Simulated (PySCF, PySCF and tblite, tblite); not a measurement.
# C₆H₈FN: a scan of ring puckering, part 3 of 4

PySCF and tblite. Atoms count from 0. Earlier steps stand in the parts before.

## 15. Shieldings, coordinate held at 26.6: BHandHLYP/pcSseg-1

The job: settings as JSON, then the geometry in Å.

```
{"job": {"kind": "nmr", "xc": "BHandHLYP", "basis": "pcSseg-1", "every": 1, "pop": false}, "charge": 0, "multiplicity": 1}
C      2.384101    -0.374532    -1.102353
N      1.311142    -0.637244    -0.513600
C      0.633983     0.369444     0.223532
C      0.096715     0.017605     1.593717
C     -1.028295     0.711876     1.403756
C     -0.926418     0.525450    -0.083008
C     -1.595974    -0.693908    -0.668745
F     -1.236270     1.626656    -0.870910
H      2.870630     0.607941    -1.091011
H      2.870794    -1.161303    -1.659178
H      1.130028     1.347676     0.204959
H      0.612760    -0.359191     2.456724
H     -1.865381     0.979503     2.020969
H     -1.248035    -1.586980    -0.161190
H     -2.675102    -0.603569    -0.562530
H     -1.346212    -0.762304    -1.724885
```

What it wrote:

```text
coarse grid: 13624 points
cycle   1  E = -387.5615383177  dE =  1.476e+00  |g| = 5.849e-01  |ddm| = 3.568e+00
cycle   2  E = -387.5743650363  dE = -1.283e-02  |g| = 6.169e-01  |ddm| = 8.649e-01
cycle   3  E = -387.6343158056  dE = -5.995e-02  |g| = 6.317e-02  |ddm| = 4.572e-01
cycle   4  E = -387.6349817900  dE = -6.660e-04  |g| = 3.599e-02  |ddm| = 7.395e-02
cycle   5  E = -387.6352497230  dE = -2.679e-04  |g| = 1.059e-02  |ddm| = 3.914e-02
cycle   6  E = -387.6352739848  dE = -2.426e-05  |g| = 3.358e-03  |ddm| = 1.210e-02
cycle   7  E = -387.6352766236  dE = -2.639e-06  |g| = 5.579e-04  |ddm| = 3.502e-03
final grid: 132824 points
cycle   8  E = -387.6809341237  dE = -1.950e-05  |g| = 4.021e-03  |ddm| = 1.606e-02
cycle   9  E = -387.6809342415  dE = -1.177e-07  |g| = 4.247e-03  |ddm| = 7.201e-03
cycle  10  E = -387.6809374869  dE = -3.245e-06  |g| = 4.806e-04  |ddm| = 3.490e-03
cycle  11  E = -387.6809375266  dE = -3.970e-08  |g| = 1.616e-04  |ddm| = 4.689e-04
cycle  12  E = -387.6809375313  dE = -4.701e-09  |g| = 7.788e-05  |ddm| = 1.665e-04
cycle  13  E = -387.6809375326  dE = -1.273e-09  |g| = 8.347e-06  |ddm| = 7.001e-05
cycle  14  E = -387.6809375326  dE = -1.921e-11  |g| = 2.733e-06  |ddm| = 1.276e-05
converged SCF energy = -387.6809375326

GIAO shielding tensors (ppm)
atom      isotropic    diamagn.    paramagn.     s11        s22        s33       span
  0 C       30.882     252.506    -221.625    -75.437     45.746    122.336    197.773
  1 N     -153.686     328.007    -481.693   -537.823   -179.388    256.154    793.977
  2 C      105.849     247.985    -142.136     84.960     98.300    134.287     49.326
  3 C       34.343     254.986    -220.643    -96.630     39.457    160.201    256.831
  4 C       30.207     258.657    -228.450    -89.947     32.244    148.325    238.271
  5 C       91.113     240.738    -149.624     66.234     72.261    134.844     68.610
  6 C      155.383     246.846     -91.464    121.739    164.416    179.993     58.253
  7 F      336.544     475.576    -139.032    299.142    338.894    371.597     72.454
  8 H       24.165      30.203      -6.038     20.868     24.466     27.161      6.293
  9 H       24.707      29.249      -4.542     23.180     23.896     27.045      3.865
 10 H       27.661      32.511      -4.850     24.781     28.076     30.125      5.344
 11 H       25.384      31.553      -6.169     23.760     25.260     27.132      3.371
 12 H       25.015      32.385      -7.370     23.514     25.367     26.164      2.649
 13 H       30.616      29.725       0.891     26.730     29.064     36.055      9.325
 14 H       29.739      28.439       1.301     26.554     28.088     34.576      8.021
 15 H       29.807      29.715       0.093     26.578     27.655     35.187      8.609
```

Wall time 36 s (1 thread of Arm Neoverse N1, shared host); peak memory 0.82 GiB.

Key values: HOMO -8.50 eV, LUMO 0.52 eV; dipole 1.72 D.

## 16. Couplings, coordinate held at -32.8: B3LYP/pcJ-1+6-31G*

The job: settings as JSON, then the geometry in Å.

```
{"job": {"kind": "j", "xc": "B3LYP", "basis": {"default": "6-31G*", "H": "pcJ-1", "F": "pcJ-1"}, "nuclei": ["H", "F"], "every": 2, "pop": false}, "charge": 0, "multiplicity": 1}
C      2.239268    -0.752298    -0.821228
N      1.252381    -0.672911    -0.053890
C      0.629863     0.575851     0.170630
C      0.240261     0.779640     1.615628
C     -0.828130    -0.016150     1.481479
C     -0.988047     0.431828     0.052025
C     -1.579351    -0.455741    -1.018377
F     -1.549968     1.687445    -0.029358
H      2.687009     0.096747    -1.349569
H      2.686746    -1.721948    -0.976939
H      1.078205     1.414901    -0.389968
H      0.852498     1.072455     2.450230
H     -1.556591    -0.405532     2.170610
H     -1.129525    -1.441631    -0.951427
H     -2.654949    -0.532500    -0.873916
H     -1.387432    -0.036102    -2.003421
```

What it wrote:

```text
coarse grid: 13624 points
cycle   1  E = -387.9024435221  dE =  1.174e+00  |g| = 6.147e-01  |ddm| = 3.667e+00
cycle   2  E = -387.8465691359  dE =  5.587e-02  |g| = 8.557e-01  |ddm| = 1.156e+00
cycle   3  E = -387.9757614980  dE = -1.292e-01  |g| = 1.369e-01  |ddm| = 6.922e-01
cycle   4  E = -387.9793726385  dE = -3.611e-03  |g| = 5.373e-02  |ddm| = 1.307e-01
cycle   5  E = -387.9799227312  dE = -5.501e-04  |g| = 2.102e-02  |ddm| = 5.228e-02
cycle   6  E = -387.9800115124  dE = -8.878e-05  |g| = 2.962e-03  |ddm| = 2.135e-02
cycle   7  E = -387.9800131756  dE = -1.663e-06  |g| = 9.174e-04  |ddm| = 3.347e-03
final grid: 132824 points
cycle   8  E = -387.9364178229  dE = -6.894e-05  |g| = 7.919e-03  |ddm| = 2.300e-02
cycle   9  E = -387.9364043312  dE =  1.349e-05  |g| = 1.162e-02  |ddm| = 1.761e-02
cycle  10  E = -387.9364313442  dE = -2.701e-05  |g| = 2.016e-03  |ddm| = 1.081e-02
cycle  11  E = -387.9364321981  dE = -8.539e-07  |g| = 4.669e-04  |ddm| = 1.756e-03
cycle  12  E = -387.9364322377  dE = -3.959e-08  |g| = 2.176e-04  |ddm| = 4.921e-04
cycle  13  E = -387.9364322469  dE = -9.225e-09  |g| = 2.226e-05  |ddm| = 1.845e-04
cycle  14  E = -387.9364322470  dE = -8.572e-11  |g| = 1.239e-05  |ddm| = 3.260e-05
converged SCF energy = -387.9364322470

Indirect spin-spin couplings (Hz)
  i      j    bonds     total        FC       PSO       DSO        SD
  7 F    8 H    5     -1.074    -0.467     0.260    -0.535    -0.332
  7 F    9 H    5     -0.608    -0.084     0.640    -1.111    -0.052
  7 F   10 H    3     -0.617    -0.853    -0.059     0.407    -0.112
  7 F   11 H    4     -5.285    -5.856     1.783    -1.190    -0.022
  7 F   12 H    3      1.050     1.310     0.791    -0.932    -0.119
  7 F   13 H    3     43.808    44.888     0.686    -1.934     0.168
  7 F   14 H    3      4.346     3.376     1.452    -0.048    -0.435
  7 F   15 H    3      2.302     1.474     1.319    -0.024    -0.466
  8 H    9 H    2     16.324    17.144     2.548    -3.367         -
  8 H   10 H    4      0.321    -0.270    -1.399     1.989         -
  8 H   11 H    5     -0.453    -0.219     0.432    -0.666         -
  8 H   12 H    6     -0.408     0.045     0.886    -1.338         -
  8 H   13 H    6     -0.241    -0.044     0.326    -0.523         -
  8 H   14 H    6     -0.323     0.005     0.737    -1.064         -
  9 H   10 H    4     -1.718    -0.990     1.082    -1.809         -
  9 H   11 H    5     -0.503    -0.161     0.649    -0.991         -
  9 H   12 H    6     -0.440    -0.108     0.645    -0.977         -
  9 H   14 H    6     -0.333    -0.036     0.651    -0.949         -
  9 H   15 H    6     -0.230    -0.063     0.283    -0.450         -
 10 H   11 H    3     -0.369    -0.080     0.704    -0.992         -
 10 H   12 H    4      7.289     8.097     1.546    -2.355         -
 10 H   13 H    4     -0.402    -0.080     0.746    -1.068         -
 10 H   14 H    4     -1.040    -0.595     1.135    -1.581         -
 11 H   12 H    3      3.015     3.718     0.806    -1.510         -
 11 H   13 H    5     -0.309     0.155     0.898    -1.361         -
 11 H   14 H    5     -0.370     0.106     1.044    -1.521         -
 11 H   15 H    5     -0.273     0.206     1.086    -1.565         -
 12 H   15 H    4     -0.926    -0.416     1.181    -1.691         -
 13 H   14 H    2    -13.920   -13.452     1.966    -2.435         -
 13 H   15 H    2    -14.019   -13.573     1.895    -2.341         -
 14 H   15 H    2    -14.327   -13.897     1.942    -2.373         -
```

It took 61 s on 1 thread of Arm Neoverse N1, shared host; peak memory 0.9 GiB.

In short: HOMO -7.03 eV, LUMO -0.80 eV; dipole 1.61 D.

## 17. Couplings, coordinate held at -6.7: B3LYP/pcJ-1+6-31G*

The job: settings as JSON, then the geometry in Å.

```
{"job": {"kind": "j", "xc": "B3LYP", "basis": {"default": "6-31G*", "H": "pcJ-1", "F": "pcJ-1"}, "nuclei": ["H", "F"], "every": 2, "pop": false}, "charge": 0, "multiplicity": 1}
C      2.287055    -0.598092    -0.963454
N      1.246620    -0.679765    -0.272608
C      0.602939     0.499218     0.192608
C      0.278952     0.461559     1.673153
C     -1.028219     0.299544     1.502871
C     -0.959412     0.481936     0.005080
C     -1.557891    -0.577719    -0.891980
F     -1.414049     1.728087    -0.394426
H      2.763304     0.343989    -1.258470
H      2.754726    -1.512766    -1.296550
H      1.073166     1.430555    -0.164287
H      0.938081     0.449505     2.521003
H     -1.871561     0.202993     2.160303
H     -1.186053    -1.551158    -0.588389
H     -2.642562    -0.551754    -0.812045
H     -1.272906    -0.390643    -1.924949
```

What it wrote:

```text
coarse grid: 13624 points
cycle   1  E = -387.9362762993  dE =  1.144e+00  |g| = 6.167e-01  |ddm| = 3.675e+00
cycle   2  E = -387.8812271229  dE =  5.505e-02  |g| = 8.568e-01  |ddm| = 1.127e+00
cycle   3  E = -388.0101890438  dE = -1.290e-01  |g| = 1.375e-01  |ddm| = 6.619e-01
cycle   4  E = -388.0138109077  dE = -3.622e-03  |g| = 5.369e-02  |ddm| = 1.321e-01
cycle   5  E = -388.0143585820  dE = -5.477e-04  |g| = 2.148e-02  |ddm| = 5.169e-02
cycle   6  E = -388.0144525142  dE = -9.393e-05  |g| = 3.193e-03  |ddm| = 2.071e-02
cycle   7  E = -388.0144544837  dE = -1.969e-06  |g| = 1.128e-03  |ddm| = 3.470e-03
final grid: 132824 points
cycle   8  E = -387.9699435978  dE = -7.148e-05  |g| = 7.707e-03  |ddm| = 2.874e-02
cycle   9  E = -387.9699304965  dE =  1.310e-05  |g| = 1.135e-02  |ddm| = 1.635e-02
cycle  10  E = -387.9699564590  dE = -2.596e-05  |g| = 1.921e-03  |ddm| = 1.006e-02
cycle  11  E = -387.9699572221  dE = -7.631e-07  |g| = 4.691e-04  |ddm| = 1.637e-03
cycle  12  E = -387.9699572616  dE = -3.954e-08  |g| = 2.163e-04  |ddm| = 4.740e-04
cycle  13  E = -387.9699572706  dE = -8.951e-09  |g| = 2.202e-05  |ddm| = 1.671e-04
cycle  14  E = -387.9699572707  dE = -9.970e-11  |g| = 8.231e-06  |ddm| = 2.945e-05
converged SCF energy = -387.9699572707

Indirect spin-spin couplings (Hz)
  i      j    bonds     total        FC       PSO       DSO        SD
  7 F    8 H    5     -0.788    -0.395     0.210    -0.336    -0.267
  7 F    9 H    5     -0.649    -0.287     0.609    -1.019     0.049
  7 F   10 H    3      8.359     7.435     0.431     0.749    -0.256
  7 F   12 H    3      1.275     0.503     1.278    -0.792     0.286
  7 F   13 H    3     47.425    48.960     0.431    -1.942    -0.024
  7 F   14 H    3      6.647     5.661     1.433    -0.059    -0.388
  7 F   15 H    3      5.541     4.723     1.182     0.009    -0.373
  8 H    9 H    2     17.229    18.057     2.534    -3.362         -
  8 H   10 H    4      0.476    -0.138    -1.441     2.055         -
  8 H   11 H    5     -0.253    -0.061     0.365    -0.558         -
  8 H   12 H    6     -0.340     0.079     0.819    -1.239         -
  8 H   13 H    6     -0.365    -0.050     0.588    -0.904         -
  8 H   14 H    6     -0.232     0.114     0.776    -1.122         -
  9 H   10 H    4     -1.809    -1.100     1.068    -1.777         -
  9 H   11 H    5     -0.373    -0.071     0.591    -0.894         -
  9 H   12 H    6     -0.150     0.223     0.745    -1.118         -
  9 H   14 H    6     -0.276     0.036     0.681    -0.992         -
 10 H   11 H    3      0.726     1.027     0.747    -1.048         -
 10 H   12 H    4      1.690     2.423     1.363    -2.096         -
 10 H   13 H    4     -0.495    -0.034     1.047    -1.507         -
 10 H   14 H    4     -0.553    -0.068     1.232    -1.717         -
 11 H   12 H    3      2.924     3.663     0.834    -1.572         -
 11 H   13 H    5     -0.580    -0.232     0.616    -0.964         -
 11 H   14 H    5     -0.530    -0.047     0.999    -1.483         -
 11 H   15 H    5     -0.763    -0.272     1.077    -1.568         -
 12 H   15 H    4     -0.666    -0.153     1.187    -1.700         -
 13 H   14 H    2    -13.817   -13.346     1.961    -2.432         -
 13 H   15 H    2    -14.714   -14.297     1.844    -2.261         -
 14 H   15 H    2    -13.393   -12.964     1.924    -2.352         -
```

It took 59 s on 1 thread of Arm Neoverse N1, shared host; peak memory 0.9 GiB.

In short: HOMO -6.99 eV, LUMO -0.60 eV; dipole 1.59 D.

## 18. Couplings, coordinate held at 20.5: B3LYP/pcJ-1+6-31G*

The job: settings as JSON, then the geometry in Å.

```
{"job": {"kind": "j", "xc": "B3LYP", "basis": {"default": "6-31G*", "H": "pcJ-1", "F": "pcJ-1"}, "nuclei": ["H", "F"], "every": 2, "pop": false}, "charge": 0, "multiplicity": 1}
C      2.367240    -0.413549    -1.084845
N      1.289197    -0.645205    -0.492838
C      0.621573     0.390365     0.214237
C      0.141666     0.089457     1.618890
C     -1.051964     0.649238     1.424848
C     -0.928521     0.530362    -0.069443
C     -1.583870    -0.675530    -0.701598
F     -1.260197     1.659130    -0.805585
H      2.864881     0.563072    -1.102881
H      2.846377    -1.222744    -1.615769
H      1.118585     1.368406     0.147600
H      0.692819    -0.238666     2.479601
H     -1.900171     0.864493     2.046349
H     -1.225996    -1.580507    -0.222862
H     -2.663966    -0.600975    -0.595482
H     -1.329396    -0.707003    -1.758269
```

What it wrote:

```text
coarse grid: 13624 points
cycle   1  E = -387.9297084291  dE =  1.156e+00  |g| = 6.236e-01  |ddm| = 3.676e+00
cycle   2  E = -387.8713047630  dE =  5.840e-02  |g| = 8.760e-01  |ddm| = 1.115e+00
cycle   3  E = -388.0048801230  dE = -1.336e-01  |g| = 1.377e-01  |ddm| = 6.626e-01
cycle   4  E = -388.0085214999  dE = -3.641e-03  |g| = 5.381e-02  |ddm| = 1.377e-01
cycle   5  E = -388.0090648809  dE = -5.434e-04  |g| = 2.277e-02  |ddm| = 5.540e-02
cycle   6  E = -388.0091730991  dE = -1.082e-04  |g| = 3.404e-03  |ddm| = 2.190e-02
cycle   7  E = -388.0091752646  dE = -2.165e-06  |g| = 1.533e-03  |ddm| = 4.233e-03
final grid: 132824 points
cycle   8  E = -387.9648166568  dE = -6.930e-05  |g| = 7.921e-03  |ddm| = 2.698e-02
cycle   9  E = -387.9648008312  dE =  1.583e-05  |g| = 1.198e-02  |ddm| = 1.646e-02
cycle  10  E = -387.9648301835  dE = -2.935e-05  |g| = 1.970e-03  |ddm| = 1.052e-02
cycle  11  E = -387.9648310336  dE = -8.502e-07  |g| = 5.148e-04  |ddm| = 1.897e-03
cycle  12  E = -387.9648310846  dE = -5.099e-08  |g| = 2.186e-04  |ddm| = 5.333e-04
cycle  13  E = -387.9648310937  dE = -9.084e-09  |g| = 3.082e-05  |ddm| = 1.755e-04
cycle  14  E = -387.9648310939  dE = -1.613e-10  |g| = 1.645e-05  |ddm| = 3.865e-05
converged SCF energy = -387.9648310939

Indirect spin-spin couplings (Hz)
  i      j    bonds     total        FC       PSO       DSO        SD
  7 F    8 H    5     -0.693    -0.431     0.107    -0.183    -0.186
  7 F    9 H    5     -0.854    -0.543     0.561    -0.862    -0.010
  7 F   10 H    3      5.586     4.437     0.913     0.629    -0.393
  7 F   11 H    4     18.804    19.043     0.962    -1.719     0.519
  7 F   12 H    3     -1.267    -2.734     1.706    -0.735     0.495
  7 F   13 H    3     42.877    44.540     0.356    -1.942    -0.077
  7 F   14 H    3      2.979     2.273     1.259    -0.201    -0.352
  7 F   15 H    3      8.047     7.579     0.798     0.185    -0.516
  8 H    9 H    2     17.420    18.254     2.536    -3.371         -
  8 H   10 H    4      0.963     0.348    -1.455     2.070         -
  8 H   11 H    5     -0.250    -0.042     0.396    -0.604         -
  8 H   12 H    6     -0.319     0.048     0.727    -1.093         -
  8 H   13 H    6     -0.318     0.035     0.687    -1.039         -
  8 H   14 H    6     -0.167     0.191     0.812    -1.170         -
  9 H   10 H    4     -1.569    -0.859     1.058    -1.768         -
  9 H   11 H    5     -0.392    -0.092     0.592    -0.893         -
  9 H   14 H    6     -0.232     0.084     0.692    -1.007         -
 10 H   11 H    3      1.325     1.713     0.819    -1.208         -
 10 H   12 H    4     -3.806    -3.217     1.076    -1.665         -
 10 H   13 H    4     -0.537    -0.021     1.191    -1.707         -
 10 H   14 H    4      0.165     0.690     1.318    -1.843         -
 11 H   12 H    3      3.224     3.950     0.863    -1.590         -
 11 H   13 H    5     -0.215    -0.085     0.212    -0.342         -
 11 H   14 H    5     -0.400     0.048     0.902    -1.349         -
 11 H   15 H    5     -1.188    -0.709     1.051    -1.531         -
 12 H   13 H    4     -0.258    -0.019     0.476    -0.715         -
 12 H   15 H    4     -0.393     0.142     1.194    -1.729         -
 13 H   14 H    2    -13.698   -13.223     1.919    -2.394         -
 13 H   15 H    2    -14.828   -14.411     1.781    -2.198         -
 14 H   15 H    2    -13.192   -12.755     1.901    -2.338         -
```

It took 59 s on 1 thread of Arm Neoverse N1, shared host; peak memory 0.9 GiB.

In short: HOMO -6.87 eV, LUMO -0.53 eV; dipole 1.70 D.

## 19. Couplings, coordinate held at -20.3: B3LYP/pcJ-1+6-31G*

The job: settings as JSON, then the geometry in Å.

```
{"job": {"kind": "j", "xc": "B3LYP", "basis": {"default": "6-31G*", "H": "pcJ-1", "F": "pcJ-1"}, "nuclei": ["H", "F"], "every": 2, "pop": false}, "charge": 0, "multiplicity": 1}
C      2.252891    -0.690776    -0.884574
N      1.241871    -0.680464    -0.146171
C      0.607563     0.547698     0.174851
C      0.280026     0.643223     1.651488
C     -0.935683     0.119936     1.505071
C     -0.970118     0.447899     0.030808
C     -1.563887    -0.513270    -0.972562
F     -1.490567     1.712196    -0.179826
H      2.712635     0.202906    -1.322035
H      2.710106    -1.642541    -1.109919
H      1.062863     1.428227    -0.309589
H      0.931561     0.807536     2.489768
H     -1.728575    -0.142248     2.181059
H     -1.138788    -1.499539    -0.813348
H     -2.643436    -0.552026    -0.844756
H     -1.339998    -0.181635    -1.984016
```

What it wrote:

```text
coarse grid: 13624 points
cycle   1  E = -387.9244481025  dE =  1.155e+00  |g| = 6.152e-01  |ddm| = 3.662e+00
cycle   2  E = -387.8697241412  dE =  5.472e-02  |g| = 8.536e-01  |ddm| = 1.152e+00
cycle   3  E = -387.9980508976  dE = -1.283e-01  |g| = 1.365e-01  |ddm| = 6.828e-01
cycle   4  E = -388.0016216046  dE = -3.571e-03  |g| = 5.345e-02  |ddm| = 1.300e-01
cycle   5  E = -388.0021659174  dE = -5.443e-04  |g| = 2.103e-02  |ddm| = 5.166e-02
cycle   6  E = -388.0022549308  dE = -8.901e-05  |g| = 3.058e-03  |ddm| = 2.129e-02
cycle   7  E = -388.0022567373  dE = -1.806e-06  |g| = 9.370e-04  |ddm| = 3.215e-03
final grid: 132824 points
cycle   8  E = -387.9584540757  dE = -6.837e-05  |g| = 7.921e-03  |ddm| = 2.361e-02
cycle   9  E = -387.9584399957  dE =  1.408e-05  |g| = 1.171e-02  |ddm| = 1.742e-02
cycle  10  E = -387.9584676215  dE = -2.763e-05  |g| = 1.954e-03  |ddm| = 1.072e-02
cycle  11  E = -387.9584684259  dE = -8.044e-07  |g| = 4.654e-04  |ddm| = 1.653e-03
cycle  12  E = -387.9584684651  dE = -3.922e-08  |g| = 2.118e-04  |ddm| = 4.738e-04
cycle  13  E = -387.9584684736  dE = -8.547e-09  |g| = 2.127e-05  |ddm| = 1.689e-04
cycle  14  E = -387.9584684737  dE = -8.663e-11  |g| = 8.501e-06  |ddm| = 2.961e-05
converged SCF energy = -387.9584684737

Indirect spin-spin couplings (Hz)
  i      j    bonds     total        FC       PSO       DSO        SD
  7 F    8 H    5     -0.905    -0.403     0.261    -0.451    -0.312
  7 F    9 H    5     -0.522    -0.103     0.630    -1.083     0.034
  7 F   10 H    3      4.689     4.063     0.198     0.596    -0.168
  7 F   11 H    4     -5.322    -6.241     1.906    -1.326     0.340
  7 F   12 H    3      1.859     1.688     0.958    -0.852     0.065
  7 F   13 H    3     46.083    47.390     0.570    -1.934     0.056
  7 F   14 H    3      5.467     4.466     1.469    -0.062    -0.407
  7 F   15 H    3      4.401     3.545     1.278     0.001    -0.423
  8 H    9 H    2     17.003    17.830     2.539    -3.366         -
  8 H   10 H    4      0.344    -0.257    -1.418     2.018         -
  8 H   11 H    5     -0.329    -0.118     0.394    -0.605         -
  8 H   12 H    6     -0.367     0.072     0.859    -1.298         -
  8 H   13 H    6     -0.313    -0.059     0.450    -0.704         -
  8 H   14 H    6     -0.274     0.065     0.758    -1.097         -
  9 H   10 H    4     -1.788    -1.070     1.074    -1.793         -
  9 H   11 H    5     -0.418    -0.098     0.617    -0.937         -
  9 H   12 H    6     -0.309     0.045     0.694    -1.047         -
  9 H   14 H    6     -0.294     0.011     0.668    -0.973         -
  9 H   15 H    6     -0.169    -0.029     0.217    -0.357         -
 10 H   11 H    3      0.139     0.424     0.722    -1.007         -
 10 H   12 H    4      5.146     5.927     1.481    -2.261         -
 10 H   13 H    4     -0.448    -0.061     0.887    -1.274         -
 10 H   14 H    4     -0.828    -0.363     1.183    -1.648         -
 11 H   12 H    3      2.967     3.691     0.823    -1.548         -
 11 H   13 H    5     -0.481    -0.060     0.792    -1.213         -
 11 H   14 H    5     -0.480     0.001     1.027    -1.508         -
 11 H   15 H    5     -0.426     0.061     1.088    -1.576         -
 12 H   15 H    4     -0.818    -0.312     1.180    -1.687         -
 13 H   14 H    2    -13.947   -13.481     1.963    -2.428         -
 13 H   15 H    2    -14.335   -13.901     1.876    -2.310         -
 14 H   15 H    2    -13.887   -13.457     1.937    -2.366         -
```

It took 59 s on 1 thread of Arm Neoverse N1, shared host; peak memory 0.9 GiB.

This run: HOMO -7.04 eV, LUMO -0.69 eV; dipole 1.60 D.

(Continued in part 4 of 4.)
